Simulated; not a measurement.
# Ru: one candidate structure, part 2 of 3

Where does Ru go from the start given, Bi type (C2/m, No. 12)?

DFT PBE, scalar-relativistic, plane waves, PAW. The steps go on from the part before.

## (3) Rough relaxation on the coarse mesh (candidate A)

Input file input.yaml:

```yaml
crystal:
  lattice:
    - [2.52899489, -2.3160798814, 0.0]
    - [2.52899489, 2.3160798814, 0.0]
    - [-0.8724754932, 0.0, 2.3445135256]
  atoms:
    - { symbol: Ru, position: [0.2518, 0.2518, 0.149] }
    - { symbol: Ru, position: [0.7482, 0.7482, 0.851] }
basis:
  ecutwfc: 420
kpoints:
  mp_grid: { grid: [6, 6, 8] }
hamiltonian:
  xc: pbe
scf:
  occupations: { method: gaussian, width: 0.1 }
  lower_state_search: "off"
output:
  forces: true
  stress: true
  eigenvalues: true
relax:
  adjacent_minimum: "off"
  f_tol: 0.04
  max_steps: 70
  cell: { stress_tol: 0.4 }
```

The program printed:

```text
Warning: RAYON_NUM_THREADS=1 ignored (pool sized by the plan → 1); use --threads N
Engine: dft, x86_64-unknown-linux-gnu
Pseudopotentials: kind: paw
Pseudopotential: Ru, paw, valence charge 16, recommended cutoff 420 eV (normal), Ru.paw
Functional definition: PBE
  parameter kappa = 0.804
  parameter beta = 0.06672455060314922
  exchange = pbe_x(kappa = kappa, mu = beta*pi^2/3)
  correlation = pbe_c(beta = beta)
Crystal: 2 atoms, lattice volume = 27.465 Å³
Basis set: ecut = 420 eV, 533 PW (Γ), exchange–correlation on 48×48×36 points (8 copies of the dense FFT grid, shifted against one another)
Bands: 20, of which v1, the nominal top of the filled ones, is band 16 counted from 1 (15 counted from 0)
Symmetry: 4 space group operations
Space group: C2/m (ITA 12), of the structure as read, at distance tolerance 3.0e-5 Å
k-points: 89 of 288
Non-local potential: Ru, projectors of the file, l = 0: 3, l = 1: 2, l = 2: 2, l = 3: 1
PAW form: soft (Blöchl's): semilocal exchange-correlation on the pseudo side does not see the compensation charge
PAW one-centre angular grid: Ru, 590 points (default); XC on 64 Gauss nodes
Initial density: superposition of atomic densities (neutral atoms: chi_scale 0, normalization atom), corrected by the library's trained network
Initial wavefunctions: pseudopotential atomic-orbital guess
Functional: x = pbe(κ = 0.804, μ = 0.2195149727645171), c = pbe(β = 0.06672455060314922)
SCF iter   1: F=—  HF=-11755.345473 eV  |F-HF|=—  |Δ(HF+E_count)|=         —  Δρ=1.03e-2  dr2=8.83e-3  ethr=1.77e-3  ⟨swp⟩=5.0  Hψ=6989  notcnv=0
preconditioner: auto → Kerker (q_TF=auto, 2.799 Å⁻¹)  [metal: Δε(μ)=0.007 eV  Ē_g=5.894 eV  σ=0.100 eV  W_gap=0.04  n_scr=10 (ndim 8)  ℏωp=28.3 eV  f_vac=0.000  D(μ)=2.83/eV (n_scr^D=44)]
SCF iter   2: F=—  HF=-11755.344193 eV  |F-HF|=—  |Δ(HF+E_count)|=   1.28e-3  Δρ=5.32e-3  dr2=2.32e-3  ethr=2.76e-5  ⟨swp⟩=2.2  Hψ=3733  notcnv=0
SCF iter   3: F=—  HF=-11755.344018 eV  |F-HF|=—  |Δ(HF+E_count)|=   1.75e-4  Δρ=6.57e-4  dr2=5.28e-5  ethr=7.24e-6  ⟨swp⟩=2.6  Hψ=3092  notcnv=0
SCF iter   4: F=—  HF=-11755.344057 eV  |F-HF|=—  |Δ(HF+E_count)|=   3.88e-5  Δρ=1.11e-4  dr2=2.17e-6  ethr=1.65e-7  ⟨swp⟩=2.2  Hψ=3184  notcnv=0
SCF iter   5: F=—  HF=-11755.344057 eV  |F-HF|=—  |Δ(HF+E_count)|=   3.67e-7  Δρ=3.33e-5  dr2=2.29e-7  ethr=6.79e-9  ⟨swp⟩=2.1  Hψ=3188  notcnv=0
SCF iter   6: F=-11755.344057 eV  HF=-11755.344057 eV  |F-HF|=1.93e-9  |Δ(HF+E_count)|=   1.62e-8  Δρ=8.04e-6  dr2=8.08e-9  ethr=3.13e-10  ⟨swp⟩=4.3  Hψ=6654  notcnv=0
SCF 1 converged in 6 iterations: F = -11755.344057 eV  dr2 = 8.08e-9
relax step   1: F+E_penalty+E_count = -11755.34405699 eV  Δ(F+E_penalty+E_count) = +0.000e0 eV  max|allowed force component| = 4.937e-1 eV/Å  Δτ_max = 0.0000 Å  P = +32.169 GPa  Ω = 27.465 Å³  (6 SCF iters, dr2 threshold 1.00e-7 eV, accepted)
Crystal: 2 atoms, lattice volume = 30.274 Å³
Basis set: ecut = 420 eV, 595 PW (Γ), exchange–correlation on 48×48×36 points (8 copies of the dense FFT grid, shifted against one another)
Initial density: handed on by an earlier stage of this run
Initial wavefunctions: those handed on with the density
iter 1 solved again at ethr=2.22e-5 eV; its pass at ethr=3.10e-3 eV (dr2=7.11e-3 eV) is discarded
SCF iter   1: F=—  HF=-11755.663370 eV  |F-HF|=—  |Δ(HF+E_count)|=         —  Δρ=6.50e-3  dr2=7.13e-3  ethr=2.22e-5  ⟨swp⟩=2.3  Hψ=10741  notcnv=0
preconditioner: auto → Kerker (q_TF=auto, 2.754 Å⁻¹)  [metal: Δε(μ)=0.014 eV  Ē_g=5.209 eV  σ=0.100 eV  W_gap=0.08  n_scr=10 (ndim 8)  ℏωp=27.0 eV  f_vac=0.000  D(μ)=3.48/eV (n_scr^D=46)]
SCF iter   2: F=—  HF=-11755.662916 eV  |F-HF|=—  |Δ(HF+E_count)|=   4.54e-4  Δρ=3.82e-3  dr2=2.48e-3  ethr=2.22e-5  ⟨swp⟩=1.0  Hψ=1780  notcnv=0
SCF iter   3: F=—  HF=-11755.662713 eV  |F-HF|=—  |Δ(HF+E_count)|=   2.03e-4  Δρ=4.49e-4  dr2=4.01e-5  ethr=7.76e-6  ⟨swp⟩=2.0  Hψ=2454  notcnv=0
SCF iter   4: F=—  HF=-11755.662770 eV  |F-HF|=—  |Δ(HF+E_count)|=   5.75e-5  Δρ=1.01e-4  dr2=1.91e-6  ethr=1.25e-7  ⟨swp⟩=2.6  Hψ=3163  notcnv=0
iter 5 did not close the SCF: its close was put off for the readings that it lacked (scf_convergence_deferred on its scf_iter line)
SCF iter   5: F=-11755.662771 eV  HF=-11755.662771 eV  |F-HF|=9.90e-9  |Δ(HF+E_count)|=   3.90e-7  Δρ=2.90e-5  dr2=1.75e-7  ethr=5.96e-9  ⟨swp⟩=1.7  Hψ=2343  notcnv=0
SCF iter   6: F=-11755.662771 eV  HF=-11755.662771 eV  |F-HF|=3.75e-10  |Δ(HF+E_count)|=   3.65e-8  Δρ=5.74e-6  dr2=6.40e-9  ethr=5.48e-10  ⟨swp⟩=2.7  Hψ=6359  notcnv=0
the search or the solves at the SCF's close seem to have found levels that the self-consistency loop had missed (the run counts 1). By its estimate they hold under 1e-12 electrons; where the run keeps them, the occupations were computed again with them
SCF 2 converged in 6 iterations: F = -11755.662771 eV  dr2 = 6.40e-9
relax step   2: F+E_penalty+E_count = -11755.66277092 eV  Δ(F+E_penalty+E_count) = -3.187e-1 eV  max|allowed force component| = 1.896e-1 eV/Å  Δτ_max = 0.0210 Å  P = +0.789 GPa  Ω = 30.274 Å³  energy of the carried Pulay correction = -1.523e-3 eV  (6 SCF iters, dr2 threshold 2.00e-7 eV, accepted)
Crystal: 2 atoms, lattice volume = 30.151 Å³
Basis set: ecut = 420 eV, 597 PW (Γ), exchange–correlation on 48×48×36 points (8 copies of the dense FFT grid, shifted against one another)
iter 1 solved again at ethr=8.23e-5 eV; its pass at ethr=3.10e-3 eV (dr2=2.63e-2 eV) is discarded
SCF iter   1: F=—  HF=-11755.745885 eV  |F-HF|=—  |Δ(HF+E_count)|=         —  Δρ=1.25e-2  dr2=2.62e-2  ethr=8.23e-5  ⟨swp⟩=1.0  Hψ=9401  notcnv=0
preconditioner: auto → Kerker (q_TF=auto, 2.755 Å⁻¹)  [metal: Δε(μ)=0.011 eV  Ē_g=5.180 eV  σ=0.100 eV  W_gap=0.06  n_scr=10 (ndim 8)  ℏωp=27.1 eV  f_vac=0.000  D(μ)=3.82/eV (n_scr^D=50)]
SCF iter   2: F=—  HF=-11755.741473 eV  |F-HF|=—  |Δ(HF+E_count)|=   4.41e-3  Δρ=7.28e-3  dr2=9.50e-3  ethr=8.18e-5  ⟨swp⟩=1.0  Hψ=1780  notcnv=0
SCF iter   3: F=—  HF=-11755.739363 eV  |F-HF|=—  |Δ(HF+E_count)|=   2.11e-3  Δρ=9.87e-4  dr2=1.13e-4  ethr=2.97e-5  ⟨swp⟩=2.0  Hψ=2500  notcnv=0
SCF iter   4: F=—  HF=-11755.739433 eV  |F-HF|=—  |Δ(HF+E_count)|=   7.02e-5  Δρ=1.85e-4  dr2=6.80e-6  ethr=3.52e-7  ⟨swp⟩=2.5  Hψ=3395  notcnv=0
SCF iter   5: F=—  HF=-11755.739434 eV  |F-HF|=—  |Δ(HF+E_count)|=   8.55e-7  Δρ=6.42e-5  dr2=6.94e-7  ethr=2.13e-8  ⟨swp⟩=2.2  Hψ=2697  notcnv=0
SCF iter   6: F=-11755.739434 eV  HF=-11755.739434 eV  |F-HF|=4.95e-9  |Δ(HF+E_count)|=   6.24e-8  Δρ=1.35e-5  dr2=3.39e-8  ethr=6.25e-10  ⟨swp⟩=5.1  Hψ=7854  notcnv=0
SCF 3 converged in 6 iterations: F = -11755.739434 eV  dr2 = 3.39e-8
relax step   3: F+E_penalty+E_count = -11755.73943440 eV  Δ(F+E_penalty+E_count) = -7.666e-2 eV  max|allowed force component| = 2.430e-1 eV/Å  Δτ_max = 0.0491 Å  P = -0.824 GPa  Ω = 30.151 Å³  energy of the carried Pulay correction = -1.459e-3 eV  (6 SCF iters, dr2 threshold 2.00e-7 eV, accepted)
[... from here on, the SCF cycles and remarks between the steps are left out ...]
relax step   4: F+E_penalty+E_count = -11755.89668432 eV  Δ(F+E_penalty+E_count) = -1.572e-1 eV  max|allowed force component| = 5.502e-1 eV/Å  Δτ_max = 0.0527 Å  P = -1.477 GPa  Ω = 29.656 Å³  energy of the carried Pulay correction = -1.201e-3 eV  (6 SCF iters, dr2 threshold 2.00e-7 eV, accepted)
relax step   5: F+E_penalty+E_count = -11756.08954545 eV  Δ(F+E_penalty+E_count) = -1.929e-1 eV  max|allowed force component| = 6.582e-1 eV/Å  Δτ_max = 0.0354 Å  P = -1.324 GPa  Ω = 29.033 Å³  energy of the carried Pulay correction = -8.685e-4 eV  (6 SCF iters, dr2 threshold 2.00e-7 eV, accepted)
relax step   6: F+E_penalty+E_count = -11756.20620107 eV  Δ(F+E_penalty+E_count) = -1.167e-1 eV  max|allowed force component| = 1.793e-1 eV/Å  Δτ_max = 0.0513 Å  P = +1.361 GPa  Ω = 28.288 Å³  energy of the carried Pulay correction = -4.617e-4 eV  (6 SCF iters, dr2 threshold 2.00e-7 eV, accepted)
relax step   7: F+E_penalty+E_count = -11756.22689969 eV  Δ(F+E_penalty+E_count) = -2.070e-2 eV  max|allowed force component| = 1.919e-1 eV/Å  Δτ_max = 0.0280 Å  P = +0.614 GPa  Ω = 28.491 Å³  energy of the carried Pulay correction = -5.738e-4 eV  (6 SCF iters, dr2 threshold 2.00e-7 eV, accepted)
relax step   8: F+E_penalty+E_count = -11756.23243790 eV  Δ(F+E_penalty+E_count) = -5.538e-3 eV  max|allowed force component| = 1.814e-1 eV/Å  Δτ_max = 0.0550 Å  P = +2.329 GPa  Ω = 28.603 Å³  energy of the carried Pulay correction = -6.354e-4 eV  (6 SCF iters, dr2 threshold 2.00e-7 eV, accepted)
relax step   9: F+E_penalty+E_count = -11756.24031297 eV  Δ(F+E_penalty+E_count) = -7.875e-3 eV  max|allowed force component| = 7.467e-2 eV/Å  Δτ_max = 0.0205 Å  P = -0.454 GPa  Ω = 28.699 Å³  energy of the carried Pulay correction = -6.879e-4 eV  (6 SCF iters, dr2 threshold 2.00e-7 eV, accepted)
relax step  10: F+E_penalty+E_count = -11756.24091526 eV  Δ(F+E_penalty+E_count) = -6.023e-4 eV  max|allowed force component| = 3.889e-2 eV/Å  Δτ_max = 0.0048 Å  P = +0.364 GPa  Ω = 28.628 Å³  energy of the carried Pulay correction = -6.491e-4 eV  (6 SCF iters, dr2 threshold 2.00e-7 eV, accepted)
relax step  11: F+E_penalty+E_count = -11756.24087870 eV  Δ(F+E_penalty+E_count) = +3.656e-5 eV  max|allowed force component| = 5.940e-2 eV/Å  Δτ_max = 0.0111 Å  P = -0.282 GPa  Ω = 28.738 Å³  energy of the carried Pulay correction = -7.092e-4 eV  (6 SCF iters, dr2 threshold 2.00e-7 eV, accepted)
relax step  12: F+E_penalty+E_count = -11756.24123463 eV  Δ(F+E_penalty+E_count) = -3.559e-4 eV  max|allowed force component| = 1.103e-2 eV/Å  Δτ_max = 0.0053 Å  P = -0.156 GPa  Ω = 28.703 Å³  energy of the carried Pulay correction = -6.901e-4 eV  (6 SCF iters, dr2 threshold 2.00e-7 eV, accepted)
relax step  13: F+E_penalty+E_count = -11756.29925072 eV  Δ(F+E_penalty+E_count) = -5.802e-2 eV  max|allowed force component| = 2.769e-2 eV/Å  Δτ_max = 0.0000 Å  P = +2.990 GPa  Ω = 28.703 Å³  stress off target by 8.37e0 GPa  SCF on the basis re-selected at this cell (its energy is not comparable with the rows above)  (6 SCF iters)
relax step  14: F+E_penalty+E_count = -11756.32156396 eV  Δ(F+E_penalty+E_count) = -2.231e-2 eV  max|allowed force component| = 5.791e-2 eV/Å  Δτ_max = 0.0139 Å  P = +1.492 GPa  Ω = 28.777 Å³  energy of the carried Pulay correction = -6.504e-5 eV  (6 SCF iters, dr2 threshold 2.00e-7 eV, accepted)
relax step  15: F+E_penalty+E_count = -11756.32783299 eV  Δ(F+E_penalty+E_count) = -6.269e-3 eV  max|allowed force component| = 4.048e-2 eV/Å  Δτ_max = 0.0124 Å  P = -0.169 GPa  Ω = 29.009 Å³  energy of the carried Pulay correction = -1.915e-4 eV  (6 SCF iters, dr2 threshold 2.00e-7 eV, accepted)
relax step  16: F+E_penalty+E_count = -11756.32848128 eV  Δ(F+E_penalty+E_count) = -6.483e-4 eV  max|allowed force component| = 4.623e-2 eV/Å  Δτ_max = 0.0065 Å  P = +0.140 GPa  Ω = 29.032 Å³  energy of the carried Pulay correction = -2.052e-4 eV  (6 SCF iters, dr2 threshold 1.02e-7 eV, accepted)
relax step  17: F+E_penalty+E_count = -11756.32961203 eV  Δ(F+E_penalty+E_count) = -1.131e-3 eV  max|allowed force component| = 7.220e-2 eV/Å  Δτ_max = 0.0079 Å  P = +0.089 GPa  Ω = 29.105 Å³  energy of the carried Pulay correction = -2.454e-4 eV  (6 SCF iters, dr2 threshold 1.34e-7 eV, accepted)
relax step  18: F+E_penalty+E_count = -11756.33428919 eV  Δ(F+E_penalty+E_count) = -4.677e-3 eV  max|allowed force component| = 1.135e-2 eV/Å  Δτ_max = 0.0232 Å  P = +0.158 GPa  Ω = 29.301 Å³  energy of the carried Pulay correction = -3.580e-4 eV  (6 SCF iters, dr2 threshold 2.00e-7 eV, accepted)
relax step  19: F+E_penalty+E_count = -11756.30592824 eV  Δ(F+E_penalty+E_count) = +2.836e-2 eV  max|allowed force component| = 1.292e0 eV/Å  Δτ_max = 0.0994 Å  P = +2.800 GPa  Ω = 30.152 Å³  energy of the carried Pulay correction = -9.630e-4 eV  (6 SCF iters, dr2 threshold 2.00e-7 eV, rejected (line search))
relax step  20: F+E_penalty+E_count = -11756.34397409 eV  Δ(F+E_penalty+E_count) = -9.685e-3 eV  max|allowed force component| = 2.919e-1 eV/Å  Δτ_max = 0.0232 Å  P = +0.250 GPa  Ω = 29.557 Å³  energy of the carried Pulay correction = -5.333e-4 eV  (7 SCF iters, accepted)
relax step  21: F+E_penalty+E_count = -11756.35077574 eV  Δ(F+E_penalty+E_count) = -6.802e-3 eV  max|allowed force component| = 3.783e-2 eV/Å  Δτ_max = 0.0361 Å  P = +0.585 GPa  Ω = 29.944 Å³  energy of the carried Pulay correction = -8.134e-4 eV  (6 SCF iters, dr2 threshold 2.00e-7 eV, accepted)
relax step  22: F+E_penalty+E_count = -11756.28430275 eV  Δ(F+E_penalty+E_count) = +6.647e-2 eV  max|allowed force component| = 1.084e0 eV/Å  Δτ_max = 0.0175 Å  P = -0.079 GPa  Ω = 29.990 Å³  energy of the carried Pulay correction = -7.989e-4 eV  (6 SCF iters, dr2 threshold 2.00e-7 eV, rejected (line search))
relax step  23: F+E_penalty+E_count = -11756.35136265 eV  Δ(F+E_penalty+E_count) = -5.869e-4 eV  max|allowed force component| = 8.549e-3 eV/Å  Δτ_max = 0.0036 Å  P = -0.065 GPa  Ω = 29.965 Å³  energy of the carried Pulay correction = -8.229e-4 eV  (7 SCF iters, accepted)
Basis set: ecut = 420 eV, 587 PW (Γ), exchange–correlation on 48×48×40 points (8 copies of the dense FFT grid, shifted against one another)
iter 1 solved again at ethr=5.18e-8 eV; its pass at ethr=3.10e-3 eV (dr2=1.66e-5 eV) is discarded
SCF iter   1: F=—  HF=-11756.352172 eV  |F-HF|=—  |Δ(HF+E_count)|=         —  Δρ=4.57e-4  dr2=2.66e-6  ethr=5.18e-8  ⟨swp⟩=3.0  Hψ=12571  notcnv=0
preconditioner: auto → none  [metal: Δε(μ)=0.013 eV  Ē_g=5.366 eV  σ=0.100 eV  W_gap=0.07  n_scr=8 (ndim 8)  ℏωp=27.1 eV  f_vac=0.000  D(μ)=2.88/eV (n_scr^D=34)]
SCF iter   2: F=—  HF=-11756.352282 eV  |F-HF|=—  |Δ(HF+E_count)|=   1.10e-4  Δρ=2.26e-4  dr2=5.96e-7  ethr=8.31e-9  ⟨swp⟩=1.0  Hψ=1780  notcnv=0
SCF iter   3: F=—  HF=-11756.352311 eV  |F-HF|=—  |Δ(HF+E_count)|=   2.89e-5  Δρ=1.98e-5  dr2=4.10e-8  ethr=1.86e-9  ⟨swp⟩=2.5  Hψ=2397  notcnv=0
iter 4 did not close the SCF: its close was put off for the readings that it lacked (scf_convergence_deferred on its scf_iter line)
SCF iter   4: F=-11756.352311 eV  HF=-11756.352311 eV  |F-HF|=2.66e-9  |Δ(HF+E_count)|=   1.59e-7  Δρ=3.03e-6  dr2=7.33e-10  ethr=1.28e-10  ⟨swp⟩=2.0  Hψ=2523  notcnv=0
iter 5 did not close the SCF: its close was put off for the readings that it lacked (scf_convergence_deferred on its scf_iter line)
SCF iter   5: F=-11756.352311 eV  HF=-11756.352311 eV  |F-HF|=4.37e-11  |Δ(HF+E_count)|=   2.84e-9  Δρ=6.22e-7  dr2=3.50e-11  ethr=2.29e-12  ⟨swp⟩=2.2  Hψ=2981  notcnv=0
SCF iter   6: F=-11756.352311 eV  HF=-11756.352311 eV  |F-HF|=0.00e0  |Δ(HF+E_count)|=  5.09e-11  Δρ=1.46e-7  dr2=1.65e-12  ethr=1.00e-12  ⟨swp⟩=2.0  Hψ=5345  notcnv=0
SCF 24 converged in 6 iterations: F = -11756.352311 eV  dr2 = 1.65e-12
relax step  24: F+E_penalty+E_count = -11756.35231110 eV  Δ(F+E_penalty+E_count) = -9.485e-4 eV  max|allowed force component| = 8.779e-3 eV/Å  Δτ_max = 0.0000 Å  P = -0.048 GPa  Ω = 29.965 Å³  stress off target by 1.83e-1 GPa  SCF on the basis re-selected at this cell (its energy is not comparable with the rows above)  (6 SCF iters)
basis re-selected at this cell: Δ(F+E_penalty+E_count) = -9.485e-4 eV, ΔP = +0.018 GPa vs the last step (what re-selecting the basis moved, of the pressure what is left beyond the Pulay correction that the steps carried, after the strain that the cell walked since its last selection, with what the two solves' SCF thresholds leave and, on support functions, any second-order correction that the steps lacked; it is no measure of the basis error at this ecutwfc). The dense FFT grid was sized anew with the basis: this SCF ran on 24×24×20 points, the steps before it on 24×24×18, so part of this shift can come from that change (see relax.cell in the input reference). This SCF's stress stands 1.83e-1 GPa from its target on what of the cell is left free (relax.cell.stress_tol is 4.00e-1 GPa) and its largest allowed force component is 8.78e-3 eV/Å (relax.f_tol is 4.00e-2 eV/Å): within both
SCF converged after 6 iterations
Free energy (F): -11756.352311 eV
Harris-Foulkes:  -11756.352311 eV  (|F-HF|=0.00e0)
Internal energy: -11756.337931 eV  (E = F + TS)
E sigma→0 (E₀):  -11756.345121 eV
Entropy (-TS):   -0.014380 eV (-7.190 meV/atom)
Fermi energy:    20.929915 eV
--- Per-component energies (eV) ---
  E_band       = -183.375024
  E_kinetic    = 1027.815308
  E_local      = -2844.598060  (includes V_loc(G=0)·N_el)
  E_nonlocal   = 687.864179
  E_hartree    = 933.395029
  E_xc         = -379.934697
  E_vxc        = -476.844506  (∫ρ·V_xc dr)
  E_paw        = -6922.149581  (= ΣΔE_a)
  E_vpaw       = -444.401616  (= ΣTr[D̂ρ^β])
  E_aug_tail   = -0.000353  (compensation charges beyond the density's cutoff)
  E_ewald      = -4258.729757
  E_smearing   = -0.014380  (= −TS)
  E_closure    = 0.000000  (closes the sum)
  Σ components = -11756.352311   (vs F -11756.352311, Δ=0.00e0)
--- Forces (eV/Å), atoms counted from 1 ---
  atom   1  Ru    -0.00709092     0.00000000     0.00877871
  atom   2  Ru     0.00709092     0.00000000    -0.00877871
  max |Σ_I F_I| component: 1.73e-18 eV/Å
--- Stress (GPa, compression-positive) ---
        0.052892       0.000000       0.010786
        0.000000      -0.183463       0.000000
        0.010786       0.000000      -0.012392
  P = ⅓ Tr σ = -0.0477 GPa (-0.477 kbar)
--- Band table (eV; the first three rows and the last of 89) ---
  k-point 0: bands = ["-52.0822", "-51.7756", "-22.2816", "-22.2416", "-21.9508", "-21.5366", "-21.4943", "-21.4380", "13.5278", "15.0147", "15.4243", "17.6589", "19.0451", "19.1727", "19.3830", "20.8814", "21.8799", "22.4586", "22.5951", "28.7050"]
  k-point 1: bands = ["-52.0631", "-51.7794", "-22.2570", "-22.2066", "-22.0235", "-21.5419", "-21.5250", "-21.5155", "13.9582", "15.4584", "15.5277", "17.6858", "18.6947", "18.9659", "19.7729", "20.0428", "21.8570", "22.1170", "22.6813", "29.7938"]
  k-point 2: bands = ["-52.0116", "-51.7939", "-22.2078", "-22.1790", "-22.1095", "-21.7172", "-21.5792", "-21.5763", "15.0947", "15.7770", "16.5492", "17.6349", "17.8759", "18.6249", "18.9517", "20.9093", "21.0755", "22.2758", "22.2787", "29.7472"]
  k-point 88: bands = ["-51.8705", "-51.8694", "-22.4316", "-22.4300", "-21.8710", "-21.8611", "-21.6874", "-21.6848", "16.8493", "16.8667", "17.1773", "17.1949", "18.2032", "18.2081", "20.7714", "20.7825", "21.9524", "21.9577", "27.8936", "27.9594"]
--- Relaxed structure (22 steps of the walk, 20 accepted, 2 SCFs on fresh bases) ---
  F+E_penalty+E_count = -11756.35231110 eV   max|allowed force component| = 8.779e-3 eV/Å   (the final SCF, on the basis selected at the relaxed cell)
  cell:  # Å, volume = 29.9651 Å³
    - [2.4615591975936626, -2.215748471541292, 0.42034314953834667]
    - [2.4615591975936626, 2.215748471541292, 0.42034314953834667]
    - [-0.45953033755460443, 0.0, 2.668506241169478]
  atoms:
    - { symbol: Ru, position: [0.2932734647216899, 0.2932734647216899, 0.2492402364301658] }
    - { symbol: Ru, position: [0.7067265352783099, 0.7067265352783099, 0.750759763569834] }
```

It took 38 s on 1 thread of an x86-64 CPU, shared host; peak memory 0.39 GiB.

The steps of the relaxation:

| step | energy from step 1 (eV/cell) | largest force component (eV/Å) | pressure (GPa) | volume (Å³) |
| --- | --- | --- | --- | --- |
| 1 | 0.0000 | 0.4937 | 32.17 | 27.47 |
| 2 | -0.3187 | 0.1896 | 0.79 | 30.27 |
| 3 | -0.3954 | 0.2430 | -0.82 | 30.15 |
| 4 | -0.5526 | 0.5502 | -1.48 | 29.66 |
| 5 | -0.7455 | 0.6582 | -1.32 | 29.03 |
| 6 | -0.8621 | 0.1793 | 1.36 | 28.29 |
| 7 | -0.8828 | 0.1919 | 0.61 | 28.49 |
| 8 | -0.8884 | 0.1814 | 2.33 | 28.60 |
| 9 | -0.8963 | 0.0747 | -0.45 | 28.70 |
| 10 | -0.8969 | 0.0389 | 0.36 | 28.63 |
| 11 | -0.8968 | 0.0594 | -0.28 | 28.74 |
| 12 | -0.8972 | 0.0110 | -0.16 | 28.70 |
| 13 | -0.9552 | 0.0277 | 2.99 | 28.70 |
| 14 | -0.9775 | 0.0579 | 1.49 | 28.78 |
| 15 | -0.9838 | 0.0405 | -0.17 | 29.01 |
| 16 | -0.9844 | 0.0462 | 0.14 | 29.03 |
| 17 | -0.9856 | 0.0722 | 0.09 | 29.10 |
| 18 | -0.9902 | 0.0113 | 0.16 | 29.30 |
| 19 | -0.9619 | 1.2919 | 2.80 | 30.15 |
| 20 | -0.9999 | 0.2919 | 0.25 | 29.56 |
| 21 | -1.0067 | 0.0378 | 0.58 | 29.94 |
| 22 | -0.9402 | 1.0841 | -0.08 | 29.99 |
| 23 | -1.0073 | 0.0085 | -0.07 | 29.97 |
| 24 | -1.0083 | 0.0088 | -0.05 | 29.97 |

Step 1 is the start. Steps 13, 24 each repeat the geometry before them on a plane-wave basis chosen anew, so the energy can jump there without any move. The walk judges its steps with a correction for the finite basis (Pulay term) that this column leaves out, so accepted steps can climb here and lower ones be refused.

Lengths and angles in the start's conventional setting:

|  | before | after | change |
| --- | --- | --- | --- |
| a (Å) | 5.058 | 4.994 | -1.3 % |
| b (Å) | 4.632 | 4.431 | -4.3 % |
| c (Å) | 2.502 | 2.708 | +8.2 % |
| β (°) | 110.41 | 90.08 | -18.4 % |
| volume (Å³/atom) | 13.73 | 14.98 | +9.1 % |
| shortest distance (Å) | 2.392 | 2.469 | +3.2 % |
| space group (0.01 Å) | C2/m | Cmcm | changed |

Forces and stress were held to the start's 4 operations: a distortion of lower symmetry was not tested.

(Continued in part 3 of 3.)
